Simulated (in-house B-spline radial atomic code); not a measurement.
**Ts⁷⁷⁺: excited configurations in jj coupling**

Aim: the energies of several excited configurations of Ts⁷⁷⁺ above a reference configuration, each from its own self-consistent run.

Program: in-house B-spline radial atomic code version 1. Level of theory: Dirac-Hartree-Fock, average of configuration, Fermi nucleus, basis-set limit. These are calculated values, not measurements, unless marked.

## 1. What is computed

* element: tennessine (Z = 117)
* charge: +77
* electrons: 40
* configuration: 1s2 2s2 2p6 3s2 3p6 3d10 4s2 4p6 4d-4
* Hamiltonian: Dirac-Coulomb
* nucleus: Fermi, rms radius 6.129 fm

In configurations, a minus sign after the shell means j = l − 1/2 and a plus sign j = l + 1/2; the count of electrons follows.

The configuration is taken from the isoelectronic series, and need not be the lowest at this charge.

Input settings:

```ini
Z = 117
electrons = 40.0
configuration = 1s2 2s2 2p6 3s2 3p6 3d10 4s2 4p6 4d-4
hamiltonian = dirac
method = hf
spin_polarised = False
nucleus = fermi
rms_radius = 6.128898200322215
mass_number = 294
atomic_mass = 294.21084
speed_of_light = 137.035999084
```

From the earlier run of the reference: total energy -47907.603351 hartree. Levels, eight at most:

```tsv
orbital	occupation	energy (eV)	<r> (bohr)
3p1/2	2	-16928.9	0.08942
3p3/2	4	-13384.1	0.1135
3d3/2	4	-12603.6	0.09648
3d5/2	6	-12017.3	0.1030
4s1/2	2	-8158.97	0.1988
4p1/2	2	-7927.87	0.1929
4p3/2	4	-6689.07	0.2283
4d3/2	4	-6348.18	0.2155
```

## 2. Configuration 1s2 2s2 2p6 3s2 3p6 3d10 4s2 4p6 4d-1 4d+2 7f+1

The settings differ from step 1 so:

```diff
@@ -2,3 +2,3 @@
 electrons = 40.0
-configuration = 1s2 2s2 2p6 3s2 3p6 3d10 4s2 4p6 4d-4
+configuration = 1s2 2s2 2p6 3s2 3p6 3d10 4s2 4p6 4d-1 4d+2 7f+1
 hamiltonian = dirac
```

Results of the run (chosen fields of its result record, rounded):

```text
status: converged
scf [iteration, energy, orbital gradient]:
  - [1, -47516.8447041, 20.2]
  - [2, -47721.9826734, 1.96]
  - [3, -47724.1352396, 0.873]
  - [4, -47724.5599586, 0.388]
  - [5, -47724.6624015, 0.0439]
  - [6, -47724.6637809, 0.00021]
  - [7, -47724.6637809, 3.48e-06]
  - [8, -47724.6637809, 5.01e-08]
energy [hartree]: {"total": -47724.6637809, "kinetic": 74618.6616871, "nuclear": -129072.311377, "coulomb": 7239.63189036, "exact_exchange": -510.645981112}
breit [hartree]: {"gaunt": 100.3247, "retardation": -9.602287, "frequency_dependence": -3.085459}
qed [hartree]: {"uehling": -43.58769, "wichmann_kroll": 2.807893}
recoil [hartree]: 0.04241983
orbitals [hartree, bohr; first row names the columns]:
  - ["name", "occ", "eps", "<r>"]
  - ["1s1/2", 2.0, -8184.0853, 0.008987]
  - ["2s1/2", 2.0, -1864.3173, 0.036761]
  - ["2p1/2", 2.0, -1826.8924, 0.028036]
  - ["2p3/2", 4.0, -1310.2874, 0.04231]
  - ["3s1/2", 2.0, -644.31537, 0.097311]
  - ["3p1/2", 2.0, -625.77536, 0.089367]
  - ["3p3/2", 4.0, -495.44194, 0.11341]
  - ["3d3/2", 4.0, -466.4847, 0.096501]
  - ["3d5/2", 6.0, -445.46631, 0.10282]
  - ["4s1/2", 2.0, -302.48878, 0.19834]
  - ["4p1/2", 2.0, -293.15486, 0.19233]
  - ["4p3/2", 4.0, -248.57216, 0.22744]
  - ["4d3/2", 1.0, -235.78704, 0.21455]
  - ["4d5/2", 2.0, -228.31864, 0.22311]
  - ["7f7/2", 1.0, -65.25222, 0.81871]
sum_r [bohr^k]: {"-1": 1104.609, "1": 5.317354, "2": 1.567205}
energy_minus_base [hartree]: 182.93957
```

Wall time 0.89 s (1 thread, shared host).

energy_minus_base is the energy less that of the reference run.

## 3. Run with 1s2 2s2 2p6 3s2 3p6 3d10 4s2 4p6 4d-3 6d-1

The settings differ from step 2 so:

```diff
@@ -2,3 +2,3 @@
 electrons = 40.0
-configuration = 1s2 2s2 2p6 3s2 3p6 3d10 4s2 4p6 4d-1 4d+2 7f+1
+configuration = 1s2 2s2 2p6 3s2 3p6 3d10 4s2 4p6 4d-3 6d-1
 hamiltonian = dirac
```

Main fields:

```text
status: converged
scf [iteration, energy, orbital gradient]:
  - [1, -47564.6754256, 22.0]
  - [2, -47767.6500121, 2.01]
  - [3, -47769.5556976, 0.9]
  - [4, -47769.9349633, 0.402]
  - [5, -47770.0277253, 0.0442]
  - [6, -47770.0288692, 0.00017]
  - [7, -47770.0288692, 5.15e-06]
  - [8, -47770.0288692, 8.12e-08]
energy [hartree]: {"total": -47770.0288692, "kinetic": 74700.5752357, "nuclear": -129235.292598, "coulomb": 7279.1943978, "exact_exchange": -514.505904253}
breit [hartree]: {"gaunt": 100.6087, "retardation": -9.611751, "frequency_dependence": -3.073629}
qed [hartree]: {"uehling": -43.58434, "wichmann_kroll": 2.807696}
recoil [hartree]: 0.04244646
orbitals [hartree, bohr; first row names the columns]:
  - ["name", "occ", "eps", "<r>"]
  - ["1s1/2", 2.0, -8182.6718, 0.008987]
  - ["2s1/2", 2.0, -1863.075, 0.036764]
  - ["2p1/2", 2.0, -1825.7707, 0.028043]
  - ["2p3/2", 4.0, -1308.9446, 0.042315]
  - ["3s1/2", 2.0, -643.40571, 0.097333]
  - ["3p1/2", 2.0, -624.9433, 0.089379]
  - ["3p3/2", 4.0, -494.53379, 0.11343]
  - ["3d3/2", 4.0, -465.88014, 0.096502]
  - ["3d5/2", 6.0, -444.3988, 0.10288]
  - ["4s1/2", 2.0, -301.80948, 0.19842]
  - ["4p1/2", 2.0, -293.12935, 0.19247]
  - ["4p3/2", 4.0, -247.63231, 0.22766]
  - ["4d3/2", 3.0, -235.23425, 0.21466]
  - ["6d3/2", 1.0, -95.670919, 0.57415]
sum_r [bohr^k]: {"-1": 1106.002, "1": 5.057837, "2": 1.173723}
energy_minus_base [hartree]: 137.574482
```

Run time: 0.71 s. Hardware: 1 thread, shared host.

## 4. 1s2 2s2 2p6 3s2 3p6 3d10 4s2 4p6 4d-3 5d+1

The settings differ from step 3 so:

```diff
@@ -2,3 +2,3 @@
 electrons = 40.0
-configuration = 1s2 2s2 2p6 3s2 3p6 3d10 4s2 4p6 4d-3 6d-1
+configuration = 1s2 2s2 2p6 3s2 3p6 3d10 4s2 4p6 4d-3 5d+1
 hamiltonian = dirac
```

Main fields:

```text
status: converged
scf [iteration, energy, orbital gradient]:
  - [1, -47607.7489479, 21.8]
  - [2, -47809.8696786, 1.97]
  - [3, -47811.8992016, 0.875]
  - [4, -47812.3006154, 0.388]
  - [5, -47812.3978546, 0.0451]
  - [6, -47812.3991284, 0.000223]
  - [7, -47812.3991284, 3.92e-06]
  - [8, -47812.3991284, 5.59e-08]
energy [hartree]: {"total": -47812.3991284, "kinetic": 74738.8167201, "nuclear": -129350.07786, "coulomb": 7313.71853191, "exact_exchange": -514.856520118}
breit [hartree]: {"gaunt": 100.6337, "retardation": -9.622794, "frequency_dependence": -3.075714}
qed [hartree]: {"uehling": -43.58306, "wichmann_kroll": 2.80761}
recoil [hartree]: 0.04242385
orbitals [hartree, bohr; first row names the columns]:
  - ["name", "occ", "eps", "<r>"]
  - ["1s1/2", 2.0, -8181.6803, 0.008987]
  - ["2s1/2", 2.0, -1862.0827, 0.036765]
  - ["2p1/2", 2.0, -1824.7484, 0.028043]
  - ["2p3/2", 4.0, -1307.981, 0.042316]
  - ["3s1/2", 2.0, -642.50088, 0.097343]
  - ["3p1/2", 2.0, -624.01663, 0.08939]
  - ["3p3/2", 4.0, -493.66179, 0.11345]
  - ["3d3/2", 4.0, -464.94428, 0.096528]
  - ["3d5/2", 6.0, -443.52405, 0.10289]
  - ["4s1/2", 2.0, -301.06101, 0.19849]
  - ["4p1/2", 2.0, -292.35137, 0.19256]
  - ["4p3/2", 4.0, -246.9256, 0.22779]
  - ["4d3/2", 3.0, -234.4713, 0.21485]
  - ["5d5/2", 1.0, -138.04561, 0.3869]
sum_r [bohr^k]: {"-1": 1106.983, "1": 4.872307, "2": 0.9722705}
energy_minus_base [hartree]: 95.2042226
```

Wall time 0.6 s (1 thread, shared host).

## 5. Run with 1s2 2s2 2p6 3s2 3p6 3d-3 3d+6 4s2 4p6 4d-4 8p-1

The settings differ from step 4 so:

```diff
@@ -2,3 +2,3 @@
 electrons = 40.0
-configuration = 1s2 2s2 2p6 3s2 3p6 3d10 4s2 4p6 4d-3 5d+1
+configuration = 1s2 2s2 2p6 3s2 3p6 3d-3 3d+6 4s2 4p6 4d-4 8p-1
 hamiltonian = dirac
```

Main fields:

```text
status: converged
scf [iteration, energy, orbital gradient]:
  - [1, -47298.8323178, 19.7]
  - [2, -47500.4715198, 1.92]
  - [3, -47502.0564492, 0.862]
  - [4, -47502.3771548, 0.388]
  - [5, -47502.4576936, 0.0386]
  - [6, -47502.4585218, 0.00017]
  - [7, -47502.4585218, 5.12e-06]
  - [8, -47502.4585218, 9.66e-08]
energy [hartree]: {"total": -47502.4585218, "kinetic": 74433.4544034, "nuclear": -128550.618277, "coulomb": 7120.14156674, "exact_exchange": -505.436214777}
breit [hartree]: {"gaunt": 99.89359, "retardation": -9.53993, "frequency_dependence": -3.073932}
qed [hartree]: {"uehling": -43.61288, "wichmann_kroll": 2.809623}
recoil [hartree]: 0.0423907
orbitals [hartree, bohr; first row names the columns]:
  - ["name", "occ", "eps", "<r>"]
  - ["1s1/2", 2.0, -8188.7453, 0.0089871]
  - ["2s1/2", 2.0, -1869.054, 0.036755]
  - ["2p1/2", 2.0, -1831.7313, 0.028032]
  - ["2p3/2", 4.0, -1314.875, 0.042293]
  - ["3s1/2", 2.0, -647.45612, 0.097138]
  - ["3p1/2", 2.0, -628.7699, 0.089178]
  - ["3p3/2", 4.0, -498.18934, 0.11309]
  - ["3d3/2", 3.0, -470.23363, 0.096427]
  - ["3d5/2", 6.0, -448.55089, 0.10247]
  - ["4s1/2", 2.0, -303.88736, 0.19776]
  - ["4p1/2", 2.0, -295.50285, 0.19178]
  - ["4p3/2", 4.0, -249.37879, 0.22679]
  - ["4d3/2", 4.0, -236.99868, 0.2135]
  - ["8p1/2", 1.0, -57.686095, 1.0017]
sum_r [bohr^k]: {"-1": 1100.151, "1": 5.587832, "2": 1.959113}
energy_minus_base [hartree]: 405.144829
```

It took 0.67 s on 1 thread, shared host.

Radial density 4πr²n(r) and radial functions P(r) = rR(r):

```tsv
r (bohr)	4πr²n	3d5/2	8p1/2
0.00114	111.3	0.0003	0.0860
0.00175	154.2	0.0008	0.1152
0.00266	195.8	0.0027	0.1536
0.00406	223.1	0.0087	0.2047
0.00620	220.4	0.0273	0.2673
0.00946	193.3	0.0815	0.3273
0.0144	186.0	0.2276	0.3431
0.0220	224.0	0.5845	0.2336
0.0336	226.3	1.3059	-0.0691
0.0513	182.5	2.3746	-0.4147
0.0782	213.0	3.1880	-0.2745
0.119	143.2	2.7521	0.4495
0.182	89.38	1.2221	0.1714
0.278	43.29	0.2025	-0.6486
0.424	2.496	0.0077	0.7987
0.647	0.8044	0.0000	-0.8953
0.987	1.102	0.0000	1.0495
1.51	0.2503	0.0000	0.5003
2.30	1.952e-05	0.0000	0.0044
3.51	4.010e-10	0.0000	0.0000
```

On the record's full grid the radial density has clear maxima near r = 0.0050, 0.027, 0.078, 0.65, 1.2 bohr.

## 6. Run with 1s2 2s2 2p6 3s2 3p6 3d10 4s2 4p6 4d-3 7s1

The settings differ from step 5 so:

```diff
@@ -2,3 +2,3 @@
 electrons = 40.0
-configuration = 1s2 2s2 2p6 3s2 3p6 3d-3 3d+6 4s2 4p6 4d-4 8p-1
+configuration = 1s2 2s2 2p6 3s2 3p6 3d10 4s2 4p6 4d-3 7s1
 hamiltonian = dirac
```

Main fields:

```text
status: converged
scf [iteration, energy, orbital gradient]:
  - [1, -47547.0900738, 21.9]
  - [2, -47750.8660699, 1.96]
  - [3, -47752.7561062, 0.88]
  - [4, -47753.1326959, 0.393]
  - [5, -47753.2250009, 0.0432]
  - [6, -47753.2261229, 0.00018]
  - [7, -47753.2261229, 4.99e-06]
  - [8, -47753.2261229, 8.28e-08]
energy [hartree]: {"total": -47753.2261229, "kinetic": 74704.1484358, "nuclear": -129202.971184, "coulomb": 7260.00814255, "exact_exchange": -514.411517247}
breit [hartree]: {"gaunt": 100.5989, "retardation": -9.609022, "frequency_dependence": -3.072777}
qed [hartree]: {"uehling": -43.62137, "wichmann_kroll": 2.80981}
recoil [hartree]: 0.04247117
orbitals [hartree, bohr; first row names the columns]:
  - ["name", "occ", "eps", "<r>"]
  - ["1s1/2", 2.0, -8183.1796, 0.008987]
  - ["2s1/2", 2.0, -1863.654, 0.036763]
  - ["2p1/2", 2.0, -1826.3144, 0.028043]
  - ["2p3/2", 4.0, -1309.5171, 0.042314]
  - ["3s1/2", 2.0, -643.92417, 0.097323]
  - ["3p1/2", 2.0, -625.45102, 0.089373]
  - ["3p3/2", 4.0, -495.02547, 0.11342]
  - ["3d3/2", 4.0, -466.37093, 0.096495]
  - ["3d5/2", 6.0, -444.90397, 0.10287]
  - ["4s1/2", 2.0, -302.24772, 0.19837]
  - ["4p1/2", 2.0, -293.54797, 0.19244]
  - ["4p3/2", 4.0, -248.04144, 0.2276]
  - ["4d3/2", 3.0, -235.627, 0.21464]
  - ["7s1/2", 1.0, -78.867182, 0.74198]
sum_r [bohr^k]: {"-1": 1105.727, "1": 5.224986, "2": 1.4161}
energy_minus_base [hartree]: 154.377228
```

Run time: 0.64 s. Hardware: 1 thread, shared host.

## 7. Run with 1s2 2s2 2p6 3s2 3p6 3d10 4s2 4p6 4d-1 4d+3

The settings differ from step 6 so:

```diff
@@ -2,3 +2,3 @@
 electrons = 40.0
-configuration = 1s2 2s2 2p6 3s2 3p6 3d10 4s2 4p6 4d-3 7s1
+configuration = 1s2 2s2 2p6 3s2 3p6 3d10 4s2 4p6 4d-1 4d+3
 hamiltonian = dirac
```

Main fields:

```text
status: converged
scf [iteration, energy, orbital gradient]:
  - [1, -47680.6463887, 20.1]
  - [2, -47882.6438045, 1.95]
  - [3, -47884.8386947, 0.865]
  - [4, -47885.2692886, 0.383]
  - [5, -47885.3723978, 0.0439]
  - [6, -47885.3738419, 0.000208]
  - [7, -47885.3738419, 3.65e-06]
  - [8, -47885.3738419, 4.83e-08]
energy [hartree]: {"total": -47885.3738419, "kinetic": 74777.9384772, "nuclear": -129512.480202, "coulomb": 7364.65155061, "exact_exchange": -515.483667474}
breit [hartree]: {"gaunt": 100.5578, "retardation": -9.647296, "frequency_dependence": -3.088527}
qed [hartree]: {"uehling": -43.58024, "wichmann_kroll": 2.807418}
recoil [hartree]: 0.04242174
orbitals [hartree, bohr; first row names the columns]:
  - ["name", "occ", "eps", "<r>"]
  - ["1s1/2", 2.0, -8180.2676, 0.0089869]
  - ["2s1/2", 2.0, -1860.5756, 0.036764]
  - ["2p1/2", 2.0, -1823.0831, 0.028038]
  - ["2p3/2", 4.0, -1306.6241, 0.042318]
  - ["3s1/2", 2.0, -641.07906, 0.097361]
  - ["3p1/2", 2.0, -622.46735, 0.08942]
  - ["3p3/2", 4.0, -492.33547, 0.11352]
  - ["3d3/2", 4.0, -463.21194, 0.096597]
  - ["3d5/2", 6.0, -442.31803, 0.10292]
  - ["4s1/2", 2.0, -300.07866, 0.19875]
  - ["4p1/2", 2.0, -290.61887, 0.19276]
  - ["4p3/2", 4.0, -246.46819, 0.22805]
  - ["4d3/2", 1.0, -233.38924, 0.21529]
  - ["4d5/2", 3.0, -226.00302, 0.22389]
sum_r [bohr^k]: {"-1": 1108.371, "1": 4.730584, "2": 0.8700816}
energy_minus_base [hartree]: 22.2295091
```

Wall time 0.71 s (1 thread, shared host).

## 8. Run with 1s2 2s2 2p6 3s2 3p6 3d10 4s2 4p6 4d-3 4d+1

The settings differ from step 7 so:

```diff
@@ -2,3 +2,3 @@
 electrons = 40.0
-configuration = 1s2 2s2 2p6 3s2 3p6 3d10 4s2 4p6 4d-1 4d+3
+configuration = 1s2 2s2 2p6 3s2 3p6 3d10 4s2 4p6 4d-3 4d+1
 hamiltonian = dirac
```

Main fields:

```text
status: converged
scf [iteration, energy, orbital gradient]:
  - [1, -47696.7078007, 21.7]
  - [2, -47897.4913908, 1.97]
  - [3, -47899.61118, 0.872]
  - [4, -47900.0284002, 0.385]
  - [5, -47900.1288573, 0.046]
  - [6, -47900.1302166, 0.000255]
  - [7, -47900.1302166, 3.71e-06]
  - [8, -47900.1302166, 5.58e-08]
energy [hartree]: {"total": -47900.1302166, "kinetic": 74823.7792031, "nuclear": -129585.304215, "coulomb": 7378.85936459, "exact_exchange": -517.464569001}
breit [hartree]: {"gaunt": 100.7556, "retardation": -9.647199, "frequency_dependence": -3.077213}
qed [hartree]: {"uehling": -43.57803, "wichmann_kroll": 2.80729}
recoil [hartree]: 0.04243673
orbitals [hartree, bohr; first row names the columns]:
  - ["name", "occ", "eps", "<r>"]
  - ["1s1/2", 2.0, -8179.6321, 0.0089869]
  - ["2s1/2", 2.0, -1860.061, 0.036766]
  - ["2p1/2", 2.0, -1822.6932, 0.028044]
  - ["2p3/2", 4.0, -1306.0029, 0.04232]
  - ["3s1/2", 2.0, -640.77056, 0.097374]
  - ["3p1/2", 2.0, -622.23984, 0.089423]
  - ["3p3/2", 4.0, -492.01547, 0.11352]
  - ["3d3/2", 4.0, -463.18761, 0.096589]
  - ["3d5/2", 6.0, -441.8584, 0.10296]
  - ["4s1/2", 2.0, -299.91748, 0.1988]
  - ["4p1/2", 2.0, -291.10265, 0.19287]
  - ["4p3/2", 4.0, -246.03536, 0.22821]
  - ["4d3/2", 3.0, -233.32471, 0.21538]
  - ["4d5/2", 1.0, -225.8116, 0.22402]
sum_r [bohr^k]: {"-1": 1108.993, "1": 4.715001, "2": 0.8624819}
energy_minus_base [hartree]: 7.4731344
```

Wall time 0.5 s (1 thread, shared host).

## 9. Configuration 1s2 2s2 2p6 3s2 3p6 3d10 4s2 4p6 4d-2 4d+2

The settings differ from step 8 so:

```diff
@@ -2,3 +2,3 @@
 electrons = 40.0
-configuration = 1s2 2s2 2p6 3s2 3p6 3d10 4s2 4p6 4d-3 4d+1
+configuration = 1s2 2s2 2p6 3s2 3p6 3d10 4s2 4p6 4d-2 4d+2
 hamiltonian = dirac
```

Main fields:

```text
status: converged
scf [iteration, energy, orbital gradient]:
  - [1, -47688.6501197, 20.9]
  - [2, -47889.9931477, 1.96]
  - [3, -47892.1859173, 0.87]
  - [4, -47892.6159717, 0.385]
  - [5, -47892.7189215, 0.0453]
  - [6, -47892.7203652, 0.000222]
  - [7, -47892.7203653, 3.8e-06]
  - [8, -47892.7203653, 4.93e-08]
energy [hartree]: {"total": -47892.7203653, "kinetic": 74800.8345962, "nuclear": -129548.859297, "coulomb": 7370.6478941, "exact_exchange": -515.343558996}
breit [hartree]: {"gaunt": 100.6503, "retardation": -9.647248, "frequency_dependence": -3.082862}
qed [hartree]: {"uehling": -43.57914, "wichmann_kroll": 2.807354}
recoil [hartree]: 0.04242921
orbitals [hartree, bohr; first row names the columns]:
  - ["name", "occ", "eps", "<r>"]
  - ["1s1/2", 2.0, -8179.9502, 0.0089869]
  - ["2s1/2", 2.0, -1860.3186, 0.036765]
  - ["2p1/2", 2.0, -1822.8885, 0.028041]
  - ["2p3/2", 4.0, -1306.3138, 0.042319]
  - ["3s1/2", 2.0, -640.92507, 0.097367]
  - ["3p1/2", 2.0, -622.35387, 0.089421]
  - ["3p3/2", 4.0, -492.1757, 0.11352]
  - ["3d3/2", 4.0, -463.20004, 0.096593]
  - ["3d5/2", 6.0, -442.08842, 0.10294]
  - ["4s1/2", 2.0, -299.9982, 0.19877]
  - ["4p1/2", 2.0, -290.86096, 0.19282]
  - ["4p3/2", 4.0, -246.25187, 0.22813]
  - ["4d3/2", 2.0, -233.35711, 0.21533]
  - ["4d5/2", 2.0, -225.90742, 0.22396]
sum_r [bohr^k]: {"-1": 1108.682, "1": 4.722808, "2": 0.8662906}
energy_minus_base [hartree]: 14.8829857
```

It took 0.55 s on 1 thread, shared host.

## 10. The excitation energies

| net move | configuration | energy above the reference (eV) | largest <r> (bohr) |
| --- | --- | --- | --- |
| 4d3/2 → 4d5/2 | 1s2 2s2 2p6 3s2 3p6 3d10 4s2 4p6 4d-3 4d+1 | 203.35 | 0.228 |
| 2×4d3/2 → 2×4d5/2 | 1s2 2s2 2p6 3s2 3p6 3d10 4s2 4p6 4d-2 4d+2 | 404.99 | 0.228 |
| 3×4d3/2 → 3×4d5/2 | 1s2 2s2 2p6 3s2 3p6 3d10 4s2 4p6 4d-1 4d+3 | 604.90 | 0.228 |
| 4d3/2 → 5d5/2 | 1s2 2s2 2p6 3s2 3p6 3d10 4s2 4p6 4d-3 5d+1 | 2590.64 | 0.387 |
| 4d3/2 → 6d3/2 | 1s2 2s2 2p6 3s2 3p6 3d10 4s2 4p6 4d-3 6d-1 | 3743.59 | 0.574 |
| 4d3/2 → 7s | 1s2 2s2 2p6 3s2 3p6 3d10 4s2 4p6 4d-3 7s1 | 4200.82 | 0.742 |
| 3×4d3/2 → 2×4d5/2, 7f7/2 | 1s2 2s2 2p6 3s2 3p6 3d10 4s2 4p6 4d-1 4d+2 7f+1 | 4978.04 | 0.819 |
| 3d3/2 → 8p1/2 | 1s2 2s2 2p6 3s2 3p6 3d-3 3d+6 4s2 4p6 4d-4 8p-1 | 11024.6 | 1.00 |

**Reading.** At the bottom stands 4d3/2 → 4d5/2 (203.35 eV), at the top 3d3/2 → 8p1/2 (11024.6 eV). 1 of them lies more than 2 % above the ionisation threshold that Koopmans' theorem gives (6348.18 eV), where such states can decay by emitting an electron. Two partly filled shells share a symmetry and can mix in the average, which may lower the energy, for: 4d3/2 → 6d3/2. These are averages over configurations, without correlation, not spectroscopic levels.
